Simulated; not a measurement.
**CH5BN2 (SMILES B1NCN1): B3LYP/6-31G(d) (Cartesian functions)**

What is the energy change on altering one bond length of CH5BN2 at B3LYP/6-31G* (Cartesian functions)? 

Program for the calculation: unnamed code.

49 further runs of the same task are left out: 49 set aside as unsound or not needed. Runs told in other sessions of the task aren't counted.

### 1 The structure to begin with

The species is CH5BN2 (9 atoms), meant as a singlet with charge 0. As SMILES, `B1NCN1`. Geometry: relaxed at PBE0-D4/def2-TZVP.

Bond lengths: B1–N2 1.430 Å, N2–C3 1.458 Å, B1–N4 1.430 Å, C3–N4 1.458 Å, B1–H5 1.191 Å, N2–H6 1.003 Å, C3–H7 1.097 Å, C3–H8 1.097 Å, N4–H9 1.003 Å. Some angles: B1–N2–C3 88.7°, N2–B1–N4 92.5°, N2–C3–N4 90.2°, B1–N4–C3 88.7°, B1–N2–H6 135.4°, C3–N2–H6 124.3°, N2–B1–H5 133.7°, N4–B1–H5 133.8°, N2–C3–H7 113.7°, N2–C3–H8 114.4°.

### 2 The energy at B3LYP/6-31G(d) (Cartesian functions)

File in.yaml:

```yaml
crystal:
  periodic: [false, false, false]
  atoms:
    - symbol: B
      position_ang: [-0.538100, 0.903800, -0.424200]
    - symbol: N
      position_ang: [0.763900, 0.350100, -0.630900]
    - symbol: C
      position_ang: [0.430100, -0.702400, 0.322000]
    - symbol: "N"
      position_ang: [-0.891500, -0.116200, 0.513500]
    - symbol: H
      position_ang: [-1.109600, 1.851900, -0.864600]
    - symbol: H
      position_ang: [1.686500, 0.722000, -0.761500]
    - symbol: H
      position_ang: [0.420000, -1.707100, -0.117100]
    - symbol: H
      position_ang: [1.046900, -0.704100, 1.228600]
    - symbol: H
      position_ang: [-1.719800, -0.644400, 0.717000]
basis:
  gaussian:
    orbitals: "6-31G*"
hamiltonian:
  xc: {name: B3LYP}
accuracy: high
output: {orbitals: {seedname: orbitals}}
```

Run with:

```sh
$ dft run in.yaml --threads 1 --pin off --max-ram 3480MiB --events-out events.jsonl --progress --plain --runs-dir runs
```

The log of the run:

```text
Warning: RAYON_NUM_THREADS=1 ignored (pool sized by the plan → 1); use --threads N
Functional definition: B3LYP
  name "B3LYP"
  parameter a0 = 0.2
  parameter ax = 0.72
  parameter ac = 0.81
  exchange = (1 - a0 - ax)*slater_x + ax*b88_x + a0*exact_x
  correlation = (1 - ac)*vwn_rpa_c + ac*lyp_c
1674 factors; integrals over basis functions are off by at most 2.6e-9 eV
mean field evaluation 1: about -4767.9004 eV, gradient 6.0e1 eV
mean field evaluation 2: about -4760.1751 eV, gradient 8.5e1 eV
mean field evaluation 4: about -4775.2663 eV, gradient 2.1e0 eV
mean field evaluation 8: about -4775.2702 eV, gradient 7.8e-2 eV
mean field evaluation 16: about -4775.2702 eV, gradient 1.5e-6 eV
mean field -4775.27024489 eV, -175.4879447052 hartree, gradient 3.7e-8 eV, S^2 0.000000; 0 other end points of the search recorded, 0 dependent functions left out
reference -4775.27027815 eV, -175.4879459276 hartree; 15, 15 occupied and 55, 55 virtual orbitals, 1674 factors
Total energy: -4775.27027815 eV, -175.4879459276 hartree
```

Run time: 7.8 s. Hardware: 1 thread of Arm Neoverse N1, shared host; peak memory 0.2 GiB.

### 3 The distorted shape at the same level

File in.yaml:

```yaml
crystal:
  periodic: [false, false, false]
  atoms:
    - symbol: B
      position_ang: [-0.530020, 1.707544, -0.072927]
    - symbol: "N"
      position_ang: [0.771980, 1.153844, -0.279627]
    - symbol: C
      position_ang: [0.438180, 0.101344, 0.673273]
    - symbol: "N"
      position_ang: [-0.883420, 0.687544, 0.864773]
    - symbol: H
      position_ang: [-1.101520, 2.655644, -0.513327]
    - symbol: H
      position_ang: [1.694580, 1.525744, -0.410227]
    - symbol: H
      position_ang: [0.420000, -1.707100, -0.117100]
    - symbol: H
      position_ang: [1.054980, 0.099644, 1.579873]
    - symbol: H
      position_ang: [-1.711720, 0.159344, 1.068273]
basis:
  gaussian:
    orbitals: "6-31G*"
accuracy: high
hamiltonian:
  xc: {name: B3LYP}
output:
  orbitals: {seedname: orbitals}
```

Run with:

```sh
$ dft run in.yaml --threads 1 --pin off --max-ram 3480MiB --events-out events.jsonl --progress --plain --runs-dir runs
```

The log of the run, shortened:

```text
Warning: RAYON_NUM_THREADS=1 ignored (pool sized by the plan → 1); use --threads N
[... 7 set-up lines as earlier in the session ...]
1680 factors; integrals over basis functions are off by at most 2.7e-9 eV
mean field evaluation 1: about -4764.2436 eV, gradient 6.1e1 eV
mean field evaluation 2: about -4751.1250 eV, gradient 9.3e1 eV
mean field evaluation 4: about -4772.0896 eV, gradient 6.4e0 eV
mean field evaluation 8: about -4772.2196 eV, gradient 8.8e-2 eV
mean field evaluation 16: about -4772.2196 eV, gradient 2.3e-5 eV
mean field -4772.21963934 eV, -175.3758370189 hartree, gradient 7.6e-8 eV, S^2 0.000000; 0 other end points of the search recorded, 0 dependent functions left out
reference -4772.21967501 eV, -175.3758383298 hartree; 15, 15 occupied and 55, 55 virtual orbitals, 1680 factors
Total energy: -4772.21967501 eV, -175.3758383298 hartree
```

Wall time 7.8 s (1 thread of Arm Neoverse N1, shared host); peak memory 0.2 GiB.

### 4 Summary of results

At B3LYP/6-31G* (Cartesian functions):

| quantity | value |
| --- | --- |
| first shape: total energy | -175.48795 Eh |
| first shape: HOMO energy | -6.32 eV |
| first shape: LUMO energy | 1.58 eV |
| first shape: HOMO–LUMO gap | 7.90 eV |
| distorted shape: total energy | -175.37584 Eh |
| distorted shape: HOMO energy | -6.47 eV |
| distorted shape: LUMO energy | -1.35 eV |
| distorted shape: HOMO–LUMO gap | 5.13 eV |
| energy change with the C3–H7 bond stretched from 1.097 to 1.974 Å | 3.051 eV |

**Reading.** With the C3–H7 bond stretched from 1.097 to 1.974 Å the energy rises by 3.05 eV (294 kJ/mol). The first shape isn't relaxed at this level, so the change isn't measured from a minimum. A restricted reference can't describe the breaking bond well at this length.
